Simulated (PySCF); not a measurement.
# One shape, several levels: OSn (tin(ii) oxide)

Aim: a comparison of 6 runs (B3LYP/STO-6G, PBE/STO-6G, RPA@PBE/STO-6G, MP2/STO-6G, CCSDT(Q)/STO-6G, CCSDTQ/STO-6G) of OSn (tin(ii) oxide). Input form: a Python script.

Program for the calculation: PySCF 2.14.0.

**1. The molecule**

OSn has 2 atoms, charge 0, and is taken as a singlet. As SMILES, `[O]=[Sn]`. 

Bond lengths: O1–Sn2 2.181 Å.

**2. The energy at B3LYP/STO-6G (run 1)**

Input file job.py:

```python
from pyscf import gto, dft

system = gto.Mole()
system.atom = '''
O      0.000000     0.000000    -0.700408
Sn     0.000000     0.000000     3.421652
'''
system.max_memory = 1860
system.spin = 0
system.basis = 'sto-6g'
system.unit = 'bohr'
system.verbose = 4
system.build()

mf = dft.RKS(system, xc='b3lyp')
mf.grids.level = 5
mf.conv_tol = 1e-10
mf.kernel()
if not mf.converged:
    mf = mf.newton().run(mf.mo_coeff, mf.mo_occ)

etot = mf.e_tot
print('E = %.10f Eh' % etot)
```

Command:

```console
$ OMP_NUM_THREADS=1 python job.py
```

Log:

```text
PySCF version 2.14.0

[... 82 lines left out ...]
converged SCF energy = -6071.24890946578
E = -6071.2489094658 Eh
```

It took 7.8 s on 1 thread of Intel Xeon Platinum 8259CL at 2.50GHz (Skylake/Cascade Lake), shared host; peak memory 0.23 GiB.

**3. The energy at PBE/STO-6G (run 2)**

Input file input.py:

```python
from pyscf import gto, dft

mol = gto.M(
    atom='''
O    0.000000   0.000000  -0.370640
Sn   0.000000   0.000000   1.810660
''',
    verbose=3,
    charge=0,
    basis='sto-6g',
    max_memory=1860,
)

mf = dft.RKS(mol, xc='pbe')
mf.grids.level = 5
mf.conv_tol = 1e-10
mf.kernel()
if not mf.converged:
    mf = mf.newton().run(mf.mo_coeff, mf.mo_occ)

etot = mf.e_tot
print(f'total energy: {etot:.8f} hartree')
```

Command:

```console
$ OMP_NUM_THREADS=1 python input.py
```

Log:

```text
converged SCF energy = -6070.62778757456
total energy: -6070.62778757 hartree
```

Wall time 6.9 s (1 thread of Intel Xeon Platinum 8259CL at 2.50GHz (Skylake/Cascade Lake), shared host); peak memory 0.24 GiB.

Run 3 isn't shown in full; the table further down has it.

**4. A single-point energy at MP2/STO-6G (run 4)**

Input file job.py:

```python
from pyscf import gto, scf, mp

molecule = gto.M(
    atom=[
    ('O', (-0.000000, 0.000000, -0.370640)),
    ('Sn', (0.000000, -0.000000, 1.810660)),
],
    basis='sto-6g',
    verbose=3,
    max_memory=1860,
)

mf = scf.RHF(molecule)
mf.conv_tol = 1e-10
mf.kernel()
if not mf.converged:
    mf = mf.newton().run(mf.mo_coeff, mf.mo_occ)

pt = mp.MP2(mf, frozen=19).run()
e_final = pt.e_tot
print('E = %.10f Eh' % e_final)
```

Command:

```console
$ OMP_NUM_THREADS=1 python job.py
```

Log:

```text
converged SCF energy = -6068.67897956451
E(RMP2) = -6068.84759693325  E_corr = -0.168617368736569
E(SCS-RMP2) = -6068.84022005366  E_corr = -0.161240489145466
E = -6068.8475969333 Eh
```

Run time: 2.6 s. Hardware: 1 thread of Intel Xeon Platinum 8259CL at 2.50GHz (Skylake/Cascade Lake), shared host; peak memory 0.12 GiB.

Run 5 isn't shown in full; the table further down has it.

**5. A single-point energy at CCSDTQ/STO-6G (run 6)**

Input file run.py:

```python
from pyscf import gto, cc

molecule = gto.Mole()
molecule.atom = '''
O        0.000000       0.000000      -0.370640
Sn       0.000000       0.000000       1.810660
'''
molecule.basis = 'sto-6g'
molecule.verbose = 3
molecule.max_memory = 1860
molecule.build()

calc0 = molecule.RHF()
calc0.conv_tol = 1e-10
calc0.kernel()
if not calc0.converged:
    calc0 = calc0.newton().run(calc0.mo_coeff, calc0.mo_occ)

mycc = cc.CCSDTQ(calc0, frozen=19)
mycc.kernel()
energy = mycc.e_tot
print('Final energy', energy)
```

Command:

```console
$ OMP_NUM_THREADS=1 python run.py
```

Log:

```text
converged SCF energy = -6068.67897956451
_make_eris_incore_RCCSDTQ
RCCSDTQ converged
E(RCCSDTQ) = -6068.89879072316   E_corr = -0.2198111586457123
E_corr(same-spin) = -0.0513807131869685
E_corr(oppo-spin) = -0.168430445458744
Final energy -6068.89879072316
```

It took 32 s on 1 thread of Intel Xeon Platinum 8259CL at 2.50GHz (Skylake/Cascade Lake), shared host; peak memory 0.14 GiB.

**6. The series**

```csv
run,level,frozen core orbitals,integration grid,energy (Eh),dipole moment (D) of the reference,HOMO energy (eV),LUMO energy (eV),wall time
1,B3LYP/STO-6G,–,5,-6071.248909,1.45,-2.83,0.98,7.8 s
2,PBE/STO-6G,–,5,-6070.627788,1.12,-2.07,0.40,6.9 s
3,RPA@PBE/STO-6G,19,5,-6068.952190,1.12,-2.07,0.40,7.5 s
4,MP2/STO-6G,19,–,-6068.847597,2.85,-4.59,4.45,2.6 s
5,CCSDT(Q)/STO-6G,19,–,-6068.925892,2.85,-4.59,4.45,8.4 s
6,CCSDTQ/STO-6G,19,–,-6068.898791,2.85,-4.59,4.45,32 s
```

**7. What came out**

```
                                           quantity           value
                                run 6: total energy  -6068.89879 Eh
        run 6: dipole moment (Hartree–Fock density)          2.85 D
         run 6: HOMO energy (Hartree–Fock orbitals)        -4.59 eV
         run 6: LUMO energy (Hartree–Fock orbitals)         4.45 eV
       run 6: HOMO–LUMO gap (Hartree–Fock orbitals)         9.04 eV
run 6: correlation energy (19 core orbitals frozen)      -219.8 mEh
                               run 6: T1 diagnostic           0.097
```

**Reading.** Totals of different functionals can't be ranked against each other. All runs together took 65 s, the longest 32 s.
